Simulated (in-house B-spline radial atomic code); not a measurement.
**Fr⁶⁺: ionisation energy by several methods**

An exercise on one series of results from a longer session: the logs are not shown, and one member is left open.

Program: in-house B-spline radial atomic code version 1. Level of theory: non-relativistic, several functionals, spin-polarised, exact exchange averaged over the configuration; spherical all-electron atom at the radial basis limit. These are calculated values, not measurements, unless marked.

## Starting point

| Item | Value |
| --- | --- |
| element | francium (Z = 87) |
| charge | +6 |
| electrons | 81 |
| configuration | [Xe] 4f14 5d10 6s2 6p1 |
| nucleus | point |

Outer shells as boxes (Hund's rule):

[Xe] 4f14 5d10 6s2 6p1
```
[Xe] core
4f [↑↓][↑↓][↑↓][↑↓][↑↓][↑↓][↑↓]
5d [↑↓][↑↓][↑↓][↑↓][↑↓]
6s [↑↓]
6p [↑ ][  ][  ]
```

Where spins are not typed, each open shell is filled with up spins first.

The first run:

Input settings:

```ini
Z = 87
electrons = 81.0
configuration = [Xe] 4f14 5d10 6s2 6p1
hamiltonian = nr
method = bhandhlyp
spin_polarised = True
exact_exchange = averaged over the configuration
```

The run is started by

```console
python run_scf.py task.json out
```

task.json lists these runs, among others, and the program works through them in turn.

Among the steps run: BHandHLYP, a global hybrid; TPSSh, a global hybrid; B97-1, a global hybrid; B3LYP, a global hybrid; r2SCAN0, a global hybrid.

One table of the session follows, with a row left open; its other results are not shown here.

```
   method  ΔSCF (eV)
BHandHLYP     73.970
    TPSSh     73.737
    B97-1          ?
    B3LYP     74.200
  r2SCAN0     73.835
```

**Question.** Estimate the row for B97-1.

**Answer.** ΔSCF (eV): 73.808. In the column «ΔSCF (eV)» it lies between TPSSh (73.737) and r2SCAN0 (73.835).

Limits of these values: These runs leave out relativity, which matters at this nuclear charge.

Run times: 5 timed runs behind this took 0.38 to 0.55 s of wall time each (median 0.42 s), on one thread (processor not recorded).
